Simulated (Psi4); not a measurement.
# B2PLYP/def2-TZVPPD (core potential, density fitting for correlation) run of AgI (SMILES [Ag][I])

Aim: the energy change on altering one bond length of AgI at B2PLYP/def2-TZVPPD (core potential, density fitting for correlation), from 2 runs. 

The results are computed with Psi4 1.11.

2 further runs of the same task are left out: 2 set aside as unsound or not needed.

## 1. The structure to begin with

AgI: 2 atoms, total charge 0, spin state singlet. As SMILES, `[Ag][I]`. The bond length is the measured one.

Bond lengths: Ag1–I2 2.545 Å.

## 2. A single-point energy at B2PLYP/def2-TZVPPD (core potential, density fitting for correlation)

Input file calc.py:

```python
import psi4

psi4.set_memory(1600000000)
psi4.set_num_threads(1)
psi4.core.set_output_file('output.dat', False)

mol = psi4.geometry("""
Ag
I 1 2.544621
symmetry c1
""")

options = {'puream': True, 'e_convergence': 1e-09, 'd_convergence': 1e-08, 'scf_type': 'pk', 'dft_radial_points': 99, 'dft_spherical_points': 590, 'num_frozen_docc': 4}
psi4.set_options(options)

energy_value = psi4.energy('b2plyp/def2-TZVPPD')
print('E =', round(energy_value, 9))
```

Started as:

```
$ python calc.py
```

output.dat, shortened:

```text
[...]
    !!!  WARNING: ECP capability is in beta. Please check occupations closely.  !!!
[...]
  Running in c1 symmetry.
[...]
  Nuclear repulsion =   98.780594465050001
[...]
  Multiplicity = 1
[...]
  Nalpha       = 22
  Nbeta        = 22
[...]
    Number of basis functions: 115
[...]
   @RKS iter   1:  -443.51109585467111   -1.93386e+00   9.64130e-03 DIIS/ADIIS
[...]
   @RKS iter  14:  -444.13471236475226   -1.13687e-12   4.37440e-09 DIIS
[...]
    Orbital Energies [Eh]
    ---------------------
    Doubly Occupied:
       1A     -7.172519     2A     -5.123186     3A     -5.117034
       4A     -5.117034     5A     -4.027668     6A     -2.565683
       7A     -2.561301     8A     -2.561301     9A     -2.025320
      10A     -2.022835    11A     -2.022835    12A     -2.017046
      13A     -2.017046    14A     -0.733160    15A     -0.461850
      16A     -0.456484    17A     -0.456484    18A     -0.447008
      19A     -0.447008    20A     -0.309848    21A     -0.278836
      22A     -0.278836
[...]
  @RKS Final Energy:  -444.13471236475226
   => Energetics <=
    Nuclear Repulsion Energy =             98.7805944650500010
    One-Electron Energy =                -977.0397141063541540
    Two-Electron Energy =                 451.6590637871995000
    DFT Exchange-Correlation Energy =     -17.5346565106476540
    Empirical Dispersion Energy =           0.0000000000000000
    VV10 Nonlocal Energy =                  0.0000000000000000
    Total Energy =                       -444.1347123647522608
[...]
 Multipole Moments:
 ------------------------------------------------------------------------------------
     Multipole            Electronic (a.u.)      Nuclear  (a.u.)        Total (a.u.)
 ------------------------------------------------------------------------------------
 L = 1.  Multiply by 2.5417464519 to convert [e a0] to [Debye]
 Dipole X            :         -0.0000002            0.0000000           -0.0000002
 Dipole Y            :          0.0000002            0.0000000            0.0000002
 Dipole Z            :         -7.5717413            5.3769451           -2.1947963
 Magnitude           :                                                    2.1947963
[...]
```

Standard output:

```text
E = -444.495071471
```

Run time: 14 s. Hardware: 1 thread of Intel Xeon Platinum 8259CL at 2.50GHz (Skylake/Cascade Lake), shared host; peak memory 0.68 GiB.

## 3. The distorted shape

Input file run_ase.py:

```python
import numpy as np
from ase.calculators.psi4 import Psi4
from ase import Atoms

a = Atoms(['Ag', 'I'], positions=[
    [0.000000, 0.000000, -3.053579],
    [0.000000, 0.000000, 2.544621],
])
calc = Psi4(atoms=a, method='b2plyp', basis='def2-TZVPPD', memory='1600MB', num_threads=1, charge=0, multiplicity=1, label='psi4-calc', reference='rks')
calc.psi4.set_options({'puream': True, 'e_convergence': 1e-09, 'd_convergence': 1e-08, 'scf_type': 'pk', 'dft_radial_points': 99, 'dft_spherical_points': 590, 'num_frozen_docc': 4})
a.calc = calc

print(f'energy: {a.get_potential_energy():.6f} eV')
```

Started as:

```
$ python run_ase.py
```

psi4-calc.dat, shortened:

```text
[...]
    !!!  WARNING: ECP capability is in beta. Please check occupations closely.  !!!
[...]
  Running in c1 symmetry.
[...]
  Nuclear repulsion =   44.899999119047195
[...]
  Multiplicity = 1
[...]
  Nalpha       = 22
  Nbeta        = 22
[...]
    Number of basis functions: 115
[...]
   @RKS iter   1:  -443.47261146651289   -2.26141e+00   8.71542e-03 DIIS/ADIIS
[...]
   @RKS iter  32:  -444.02393527312739   -2.39368e-10   4.91256e-09 DIIS
[...]
    Orbital Energies [Eh]
    ---------------------
    Doubly Occupied:
       1A     -7.135338     2A     -5.087175     3A     -5.079067
       4A     -5.079067     5A     -4.082793     6A     -2.619131
       7A     -2.619131     8A     -2.618837     9A     -1.988429
      10A     -1.985927    11A     -1.985927    12A     -1.978454
      13A     -1.978453    14A     -0.679074    15A     -0.506750
      16A     -0.506750    17A     -0.506338    18A     -0.506338
      19A     -0.506171    20A     -0.242078    21A     -0.242078
      22A     -0.227298
[...]
  @RKS Final Energy:  -444.02393527312739
   => Energetics <=
    Nuclear Repulsion Energy =             44.8999991190471945
    One-Electron Energy =                -869.2003874037022797
    Two-Electron Energy =                 397.7731355185681537
    DFT Exchange-Correlation Energy =     -17.4966825070404326
    Empirical Dispersion Energy =           0.0000000000000000
    VV10 Nonlocal Energy =                  0.0000000000000000
    Total Energy =                       -444.0239352731273925
[...]
 Multipole Moments:
 ------------------------------------------------------------------------------------
     Multipole            Electronic (a.u.)      Nuclear  (a.u.)        Total (a.u.)
 ------------------------------------------------------------------------------------
 L = 1.  Multiply by 2.5417464519 to convert [e a0] to [Debye]
 Dipole X            :          0.0000000            0.0000000            0.0000000
 Dipole Y            :         -0.0000007            0.0000000           -0.0000007
 Dipole Z            :        -17.0592377           11.8293505           -5.2298871
 Magnitude           :                                                    5.2298871
[...]
```

Standard output:

```text
energy: -12092.527889 eV
```

It took 18 s on 1 thread of Intel Xeon Platinum 8259CL at 2.50GHz (Skylake/Cascade Lake), shared host; peak memory 0.71 GiB.

## 4. Outcome

Level: B2PLYP/def2-TZVPPD (core potential, density fitting for correlation), 4 core orbitals frozen.

| quantity | value |
| --- | --- |
| first shape: total energy | -444.49507 Eh |
| first shape: HOMO energy (SCF part's orbitals) | -7.59 eV |
| first shape: LUMO energy (SCF part's orbitals) | -2.15 eV |
| first shape: HOMO–LUMO gap (SCF part's orbitals) | 5.44 eV |
| distorted shape: total energy | -444.39221 Eh |
| distorted shape: HOMO energy (SCF part's orbitals) | -6.19 eV |
| distorted shape: LUMO energy (SCF part's orbitals) | -4.57 eV |
| distorted shape: HOMO–LUMO gap (SCF part's orbitals) | 1.61 eV |
| energy change with the Ag1–I2 bond stretched from 2.545 to 5.598 Å | 2.799 eV |

One bond (distorted shape) is far stretched, which a spin-restricted single reference describes badly; perturbation theory on it can break down and give far too much correlation. With the Ag1–I2 bond stretched from 2.545 to 5.598 Å the energy rises by 2.80 eV (65 kcal/mol). The first shape isn't relaxed at this level, so the change isn't measured from a minimum. A restricted reference can't describe the breaking bond well at this length.
